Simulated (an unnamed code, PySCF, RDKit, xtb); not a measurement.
# Isomers of C4H8O2Si, a sample narrowed down, part 2 of 2

Which of a sample of isomers of C4H8O2Si is the most stable in the gas at 298.15 K, and what are its properties? The sample is small against all isomers, and the most stable one of this formula need not be in it.

xtb, the unnamed code and PySCF; isolated molecules. Earlier steps stand in the parts before.

## (12) The ranking

Energies in kcal/mol from c291b; G adds the thermal terms to the CCSD(T)/def2-SVP + MP2/def2-TZVPP - MP2/def2-SVP energy. The columns left of the relaxed level are at the tight-binding geometries.

| label | SMILES | spin | GFN2-xTB | HF/STO-3G | r2SCAN-D4/def2-SVP | r2SCAN-D4/def2-SVP, relaxed | HF/def2-SVP | MP2/def2-SVP | CCSD(T)/def2-SVP + MP2/def2-TZVPP - MP2/def2-SVP | G | share at equilibrium | T1 |
| --- | --- | --- | --- | --- | --- | --- | --- | --- | --- | --- | --- | --- |
| c291b | C[SiH2]C(C=O)C=O | singlet | 0.0 | 0.0 | 0.0 | 0.0 | 0.0 | 0.0 | 0.0 | 0.0 | 84.4 % | 0.015 |
| c786b | O=CC[SiH2]CC=O | singlet | 2.5 | -0.5 | 1.6 | 1.1 | -0.5 | 0.7 | 0.8 | 1.1 | 14.0 % | 0.016 |
| c680c | C[Si@@H](C=O)CC=O | singlet | 19.1 | -8.1 | 4.7 | 4.4 | 3.4 | 4.9 | 2.5 | 2.3 | 1.6 % | 0.015 |
| c056a | C[Si](C)(C=O)C=O | singlet | 35.9 | -13.2 | 8.9 | 8.6 | 9.2 | 10.8 | 5.6 | 5.3 | < 0.1 % | 0.015 |

Lowest found: c291b, `C[SiH2]C(C=O)C=O`, a singlet. Bond lengths: C2–C3 1.497 Å, C2–C4 1.510 Å, C3–O5 1.212 Å, C4–O6 1.207 Å, C1–Si7 1.868 Å, C2–Si7 1.937 Å, C1–H8 1.102 Å, C1–H9 1.101 Å, C1–H10 1.102 Å, Si7–H11 1.491 Å, Si7–H12 1.495 Å, C2–H13 1.104 Å, C3–H14 1.123 Å, C4–H15 1.121 Å. Some angles: C2–C3–O5 123.3°, C3–C2–C4 113.5°, C3–C2–Si7 106.9°, C4–C2–Si7 107.2°, C2–C4–O6 123.8°, C1–Si7–C2 109.3°, C2–C3–H14 115.5°, O5–C3–H14 121.2°, C3–C2–H13 113.2°, C4–C2–H13 110.4°.

```xyz
15

C    -0.8252    1.1369   -0.2766
C     1.0716   -1.3149   -0.1304
C     0.6197   -1.6485    1.2573
C     0.1975   -1.9114   -1.2082
O    -0.5459   -1.6877    1.5870
O     0.5651   -2.1020   -2.3415
Si    0.9669    0.6112   -0.3082
H    -1.3321    0.7002    0.5987
H    -0.9132    2.2334   -0.2224
H    -1.3531    0.7981   -1.1821
H     1.6555    0.9509   -1.5858
H     1.7338    1.1828    0.8402
H     2.1320   -1.5621   -0.3144
H     1.4404   -1.8458    1.9979
H    -0.8411   -2.1564   -0.8638
```

## (13) Density, orbitals and dipole (PBE0/def2-SVPD)

input.yaml reads:

```yaml
crystal:
  periodic: [false, false, false]
  atoms:
    - {symbol: C, position_ang: [-0.825240, 1.136869, -0.276575]}
    - {symbol: C, position_ang: [1.071638, -1.314948, -0.130403]}
    - {symbol: C, position_ang: [0.619679, -1.648543, 1.257301]}
    - {symbol: C, position_ang: [0.197488, -1.911432, -1.208161]}
    - {symbol: O, position_ang: [-0.545927, -1.687745, 1.586999]}
    - {symbol: O, position_ang: [0.565090, -2.101983, -2.341533]}
    - {symbol: Si, position_ang: [0.966950, 0.611211, -0.308211]}
    - {symbol: H, position_ang: [-1.332063, 0.700216, 0.598661]}
    - {symbol: H, position_ang: [-0.913199, 2.233353, -0.222444]}
    - {symbol: H, position_ang: [-1.353089, 0.798116, -1.182140]}
    - {symbol: H, position_ang: [1.655523, 0.950914, -1.585817]}
    - {symbol: H, position_ang: [1.733760, 1.182755, 0.840221]}
    - {symbol: H, position_ang: [2.131983, -1.562053, -0.314362]}
    - {symbol: H, position_ang: [1.440418, -1.845794, 1.997918]}
    - {symbol: H, position_ang: [-0.841079, -2.156414, -0.863796]}
basis:
  gaussian:
    orbitals: def2-SVPD
hamiltonian:
  xc: pbe0
output:
  forces: true
  orbitals: {seedname: orbitals}
```

Run with:

```
$ dft run input.yaml --threads 2 --pin off --max-ram 5220MiB --events-out events.jsonl --progress --plain --runs-dir runs
```

Output, shortened:

```text
Warning: RAYON_NUM_THREADS=2 ignored (pool sized by the plan → 2); use --threads N
Functional definition: PBE0
  name "PBE0"
[...]
1803 factors; their error is unknown
[...]
mean field -16228.87512759 eV, -596.4001606121 hartree, gradient 3.6e-5 eV, S^2 0.000000; 0 other end points of the search recorded, 0 dependent functions left out
[...]
reference -16228.87517127 eV, -596.4001622174 hartree; 31, 31 occupied and 183, 183 virtual orbitals, 1803 factors
[...]
Atom 10 at     1.655523     0.950914    -1.585817 Å, force    -0.007415    -0.002716     0.011258 eV/Å
Atom 11 at     1.733760     1.182755     0.840221 Å, force    -0.007813    -0.008055     0.003452 eV/Å
Atom 12 at     2.131983    -1.562053    -0.314362 Å, force    -0.115726    -0.007323     0.056949 eV/Å
Atom 13 at     1.440418    -1.845794     1.997918 Å, force    -0.197684     0.039498    -0.091072 eV/Å
Atom 14 at    -0.841079    -2.156414    -0.863796 Å, force     0.174995     0.013233    -0.141031 eV/Å
Dipole moment:     0.258907     0.361070     0.278073 e Å
```

Wall time 22 s (2 threads of AMD EPYC (Zen 3), shared host); peak memory 0.71 GiB.

## (14) Electronic excitations (TD-PBE0/def2-SVPD)

An in-house driver calls PySCF's response routines at TD-PBE0/def2-SVPD; it has no typed input.

Output:

```text
coarse grid: 13104 points
cycle   1  E = -596.0832976862  dE =  7.846e-01  |g| = 1.032e+00  |ddm| = 4.900e+00
cycle   2  E = -595.2069186684  dE =  8.764e-01  |g| = 2.322e+00  |ddm| = 4.374e+00
cycle   3  E = -596.3017673094  dE = -1.095e+00  |g| = 1.669e-01  |ddm| = 3.377e+00
cycle   4  E = -596.3072765679  dE = -5.509e-03  |g| = 8.476e-02  |ddm| = 3.282e-01
cycle   5  E = -596.3090411977  dE = -1.765e-03  |g| = 1.110e-02  |ddm| = 1.239e-01
cycle   6  E = -596.3090592010  dE = -1.800e-05  |g| = 7.280e-03  |ddm| = 2.255e-02
cycle   7  E = -596.3090690225  dE = -9.822e-06  |g| = 1.997e-03  |ddm| = 8.817e-03
final grid: 122152 points
cycle   8  E = -596.4001794074  dE = -1.595e-06  |g| = 1.529e-02  |ddm| = 1.070e-01
cycle   9  E = -596.4000250090  dE =  1.544e-04  |g| = 3.196e-02  |ddm| = 4.884e-02
cycle  10  E = -596.4002251994  dE = -2.002e-04  |g| = 1.766e-03  |ddm| = 3.417e-02
cycle  11  E = -596.4002259743  dE = -7.750e-07  |g| = 1.573e-04  |ddm| = 2.072e-03
cycle  12  E = -596.4002259782  dE = -3.811e-09  |g| = 1.184e-04  |ddm| = 4.214e-04
cycle  13  E = -596.4002259805  dE = -2.378e-09  |g| = 4.225e-05  |ddm| = 1.658e-04
cycle  14  E = -596.4002259809  dE = -3.714e-10  |g| = 6.038e-06  |ddm| = 6.419e-05
converged SCF energy = -596.4002259809

Static polarisability (au): isotropic 81.131, principal 77.640 79.684 86.070

Singlet excitations
state   eV       nm        f      main configurations
  1   4.1146    301.3   0.00047   H->L 0.68, H->L+1 0.17, H-1->L+1 0.11
  2   4.2602    291.0   0.00006   H->L+1 0.58, H-1->L 0.30, H->L 0.09
  3   5.4873    225.9   0.02036   H-1->L 0.38, H-1->L+1 0.30, H->L 0.22
  4   5.6961    217.7   0.02725   H-1->L+1 0.57, H-1->L 0.23, H->L+1 0.17
  5   6.7536    183.6   0.08152   H-2->L 0.89
  6   6.9324    178.8   0.00419   H->L+2 0.93
  7   6.9752    177.8   0.00200   H->L+3 0.90
  8   7.1116    174.3   0.06979   H-2->L+1 0.91

Triplet excitations (Tamm-Dancoff, eV): 3.5468 3.6692 5.0842
```

The roots found:

| excited state | energy (eV) | strength |
| --- | --- | --- |
| 1 | 4.115 | 0.0005 |
| 2 | 4.260 | 0.0001 |
| 3 | 5.487 | 0.0204 |
| 4 | 5.696 | 0.0272 |
| 5 | 6.754 | 0.0815 |
| 6 | 6.932 | 0.0042 |
| 7 | 6.975 | 0.0020 |
| 8 | 7.112 | 0.0698 |

## (15) NMR shieldings (GIAO PBE0/pcSseg-1)

An in-house driver calls PySCF's response routines at GIAO PBE0/pcSseg-1; it has no typed input.

Output:

```text
coarse grid: 13104 points
cycle   1  E = -596.3578821133  dE =  8.393e-01  |g| = 1.078e+00  |ddm| = 3.409e+00
cycle   2  E = -595.4886799922  dE =  8.692e-01  |g| = 2.354e+00  |ddm| = 3.210e+00
cycle   3  E = -596.5838603126  dE = -1.095e+00  |g| = 1.829e-01  |ddm| = 2.555e+00
cycle   4  E = -596.5904488587  dE = -6.589e-03  |g| = 8.872e-02  |ddm| = 2.192e-01
cycle   5  E = -596.5923138101  dE = -1.865e-03  |g| = 1.218e-02  |ddm| = 7.842e-02
cycle   6  E = -596.5923400843  dE = -2.627e-05  |g| = 5.915e-03  |ddm| = 1.238e-02
cycle   7  E = -596.5923460451  dE = -5.961e-06  |g| = 2.315e-03  |ddm| = 5.433e-03
final grid: 122152 points
cycle   8  E = -596.6541450155  dE =  8.683e-06  |g| = 1.652e-02  |ddm| = 2.369e-02
cycle   9  E = -596.6539753725  dE =  1.696e-04  |g| = 3.428e-02  |ddm| = 3.470e-02
cycle  10  E = -596.6541955029  dE = -2.201e-04  |g| = 1.820e-03  |ddm| = 2.465e-02
cycle  11  E = -596.6541962864  dE = -7.836e-07  |g| = 2.118e-04  |ddm| = 1.505e-03
cycle  12  E = -596.6541962928  dE = -6.372e-09  |g| = 1.305e-04  |ddm| = 2.349e-04
cycle  13  E = -596.6541962957  dE = -2.891e-09  |g| = 3.818e-05  |ddm| = 1.188e-04
cycle  14  E = -596.6541962960  dE = -2.742e-10  |g| = 7.006e-06  |ddm| = 3.743e-05
converged SCF energy = -596.6541962960

GIAO shielding tensors (ppm)
atom      isotropic    diamagn.    paramagn.     s11        s22        s33       span
  0 C      195.527     255.560     -60.033    190.137    195.259    201.186     11.050
  1 C      116.707     262.682    -145.975     76.546    122.554    151.023     74.478
  2 C      -17.048     248.254    -265.302   -116.883    -29.262     95.000    211.883
  3 C      -17.128     249.890    -267.019   -106.426    -35.897     90.937    197.363
  4 O     -353.824     402.595    -756.418   -996.990   -434.973    370.492   1367.481
  5 O     -366.384     396.029    -762.413  -1014.407   -442.101    357.356   1371.763
  6 Si     384.818     881.370    -496.552    337.489    390.612    426.353     88.864
  7 H       30.438      31.945      -1.507     25.146     28.766     37.404     12.258
  8 H       31.172      29.677       1.495     26.495     27.667     39.356     12.861
  9 H       30.979      31.341      -0.362     26.613     28.515     37.807     11.194
 10 H       26.984      29.722      -2.738     23.557     25.255     32.141      8.585
 11 H       27.052      29.677      -2.625     23.942     25.455     31.759      7.817
 12 H       27.312      32.161      -4.849     24.216     26.730     30.990      6.774
 13 H       21.193      27.365      -6.172     19.072     20.252     24.255      5.183
 14 H       21.423      29.194      -7.770     19.761     20.138     24.370      4.609
```

Isotropic shieldings, averaged over atoms that the bond graph makes equivalent (absolute, not shifts):

| atoms | shielding (ppm) |
| --- | --- |
| C1 | 195.5 |
| C2 | 116.7 |
| C3, C4 | -17.1 |
| O5, O6 | -360.1 |
| Si7 | 384.8 |
| H8, H9, H10 | 30.86 |
| H11, H12 | 27.02 |
| H13 | 27.31 |
| H14, H15 | 21.31 |

## (16) The cation at the same geometry (PBE0/def2-SVPD)

input.yaml, as its differences from that of step 13:

```diff
@@ -19,8 +19,5 @@
 basis:
-  gaussian:
-    orbitals: def2-SVPD
-hamiltonian:
-  xc: pbe0
-output:
-  forces: true
-  orbitals: {seedname: orbitals}
+  gaussian: {orbitals: def2-SVPD}
+total_charge: 1
+hamiltonian: {xc: {name: PBE0}}
+magnetization: {spin_polarized: true, initial_magnetization: 1}
```

Run with:

```
$ dft run input.yaml --threads 2 --pin off --max-ram 5220MiB --events-out events.jsonl --progress --plain --runs-dir runs
```

Output, shortened:

```text
Warning: RAYON_NUM_THREADS=2 ignored (pool sized by the plan → 2); use --threads N
Functional definition: PBE0
  name "PBE0"
[...]
1803 factors; their error is unknown
[...]
mean field -16219.36333329 eV, -596.0506086190 hartree, gradient 3.8e-5 eV, S^2 0.762279; 2 other end points of the search recorded, 0 dependent functions left out
reference -16219.36337821 eV, -596.0506102698 hartree; 31, 30 occupied and 183, 184 virtual orbitals, 1803 factors
Total energy: -16219.36337821 eV, -596.0506102698 hartree
```

Run time: 44 s. Hardware: 2 threads of AMD EPYC (Zen 3), shared host; peak memory 0.89 GiB.

Difference from the parent: 9.51 eV.

## (17) The anion at the same geometry (PBE0/def2-SVPD)

input.yaml, as its differences from that of step 16:

```diff
@@ -20,4 +20,5 @@
   gaussian: {orbitals: def2-SVPD}
-total_charge: 1
-hamiltonian: {xc: {name: PBE0}}
 magnetization: {spin_polarized: true, initial_magnetization: 1}
+total_charge: -1
+scf: {lower_state_search: "off"}
+hamiltonian: {xc: pbe0}
```

Run with:

```
$ dft run input.yaml --threads 2 --pin off --max-ram 5220MiB --events-out events.jsonl --progress --plain --runs-dir runs
```

Output, shortened:

```text
Warning: RAYON_NUM_THREADS=2 ignored (pool sized by the plan → 2); use --threads N
Functional definition: PBE0
  name "PBE0"
[...]
1803 factors; their error is unknown
[...]
mean field -16228.48044716 eV, -596.3856563741 hartree, gradient 8.1e-6 eV, S^2 0.758007; 0 other end points of the search recorded, 0 dependent functions left out
reference -16228.48049081 eV, -596.3856579779 hartree; 32, 31 occupied and 182, 183 virtual orbitals, 1803 factors
Total energy: -16228.48049081 eV, -596.3856579779 hartree
Checks for a lower state left out: stability, starts, cluster_reference, orbital_swaps, neighbouring_geometries, increment
```

Wall time 25 s (2 threads of AMD EPYC (Zen 3), shared host); peak memory 0.79 GiB.

Parent less the species with the added electron: -0.39 eV. The extra electron isn't bound at this geometry, so the number measures the basis, not the molecule.

## (18) The triplet at the same geometry (PBE0/def2-SVPD)

input.yaml reads:

```yaml
crystal:
  periodic: [false, false, false]
  atoms:
    - symbol: C
      position_ang: [-0.825240, 1.136869, -0.276575]
    - symbol: C
      position_ang: [1.071638, -1.314948, -0.130403]
    - symbol: C
      position_ang: [0.619679, -1.648543, 1.257301]
    - symbol: C
      position_ang: [0.197488, -1.911432, -1.208161]
    - symbol: O
      position_ang: [-0.545927, -1.687745, 1.586999]
    - symbol: O
      position_ang: [0.565090, -2.101983, -2.341533]
    - symbol: Si
      position_ang: [0.966950, 0.611211, -0.308211]
    - symbol: H
      position_ang: [-1.332063, 0.700216, 0.598661]
    - symbol: H
      position_ang: [-0.913199, 2.233353, -0.222444]
    - symbol: H
      position_ang: [-1.353089, 0.798116, -1.182140]
    - symbol: H
      position_ang: [1.655523, 0.950914, -1.585817]
    - symbol: H
      position_ang: [1.733760, 1.182755, 0.840221]
    - symbol: H
      position_ang: [2.131983, -1.562053, -0.314362]
    - symbol: H
      position_ang: [1.440418, -1.845794, 1.997918]
    - symbol: H
      position_ang: [-0.841079, -2.156414, -0.863796]
basis:
  gaussian: {orbitals: def2-SVPD}
hamiltonian: {xc: {name: PBE0}}
magnetization: {spin_polarized: true, initial_magnetization: 2}
```

Run with:

```
$ dft run input.yaml --threads 2 --pin off --max-ram 5220MiB --events-out events.jsonl --progress --plain --runs-dir runs
```

Output, shortened:

```text
Warning: RAYON_NUM_THREADS=2 ignored (pool sized by the plan → 2); use --threads N
Functional definition: PBE0
  name "PBE0"
[...]
1803 factors; their error is unknown
[...]
mean field -16225.32622313 eV, -596.2697407788 hartree, gradient 1.7e-5 eV, S^2 2.007856; 0 other end points of the search recorded, 0 dependent functions left out
reference -16225.32626924 eV, -596.2697424734 hartree; 32, 30 occupied and 182, 184 virtual orbitals, 1803 factors
Total energy: -16225.32626924 eV, -596.2697424734 hartree
```

Wall time 45 s (2 threads of AMD EPYC (Zen 3), shared host); peak memory 0.89 GiB.

It lies 3.55 eV above the singlet.

## (19) Outcome

This closing draws on all 2 parts.

```
                                           quantity                                                                    value
                             lowest structure found                                                C[SiH2]C(C=O)C=O, singlet
                                      next finalist                        O=CC[SiH2]CC=O, singlet, 1.1 kcal/mol higher in G
          share at equilibrium, among the finalists                                                                   84.4 %
                                             funnel  13 starts, 11 minima at GFN2-xTB, 9 screening runs, 4 relaxed, 4 ranked
                     dipole moment (PBE0/def2-SVPD)                                                                   2.52 D
                       HOMO energy (PBE0/def2-SVPD)                                                                 -7.53 eV
                       LUMO energy (PBE0/def2-SVPD)                                                                 -1.42 eV
                     HOMO–LUMO gap (PBE0/def2-SVPD)                                                                  6.11 eV
              lowest excitation (TD-PBE0/def2-SVPD)                                                      4.11 eV (f = 0.000)
       strongest of the states computed, same level                                                      6.75 eV (f = 0.082)
lowest triplet excitation, same level, Tamm-Dancoff                                                                  3.55 eV
                         vertical ionisation energy                                                                  9.51 eV
                         vertical electron affinity                       -0.39 eV (unbound: the value depends on the basis)
                      vertical triplet less singlet                                                                 +3.55 eV
```

`C[SiH2]C(C=O)C=O` comes out lowest. Its margin of 1.1 kcal/mol is inside the likely error of CCSD(T)/def2-SVP + MP2/def2-TZVPP - MP2/def2-SVP with harmonic terms (about 1.5 kcal/mol), so the order of the first two is not settled. GFN2-xTB, r2SCAN-D4/def2-SVP, r2SCAN-D4/def2-SVP, relaxed and MP2/def2-SVP already put its bonding pattern lowest among the structures in one piece; HF/STO-3G favours the singlet C[Si](C)(C=O)C=O; HF/def2-SVP favours the singlet O=CC[SiH2]CC=O. 4 minima inside the window were never screened. Lowest found is not proven lowest: the search is finite, and each finalist counts with one conformer. Only 4 drawn patterns were tried, so whole families of isomers are missing, and the result ranks this sample alone. The lowest isomer need not be the one that is made and kept in a bottle, which depends on barriers.
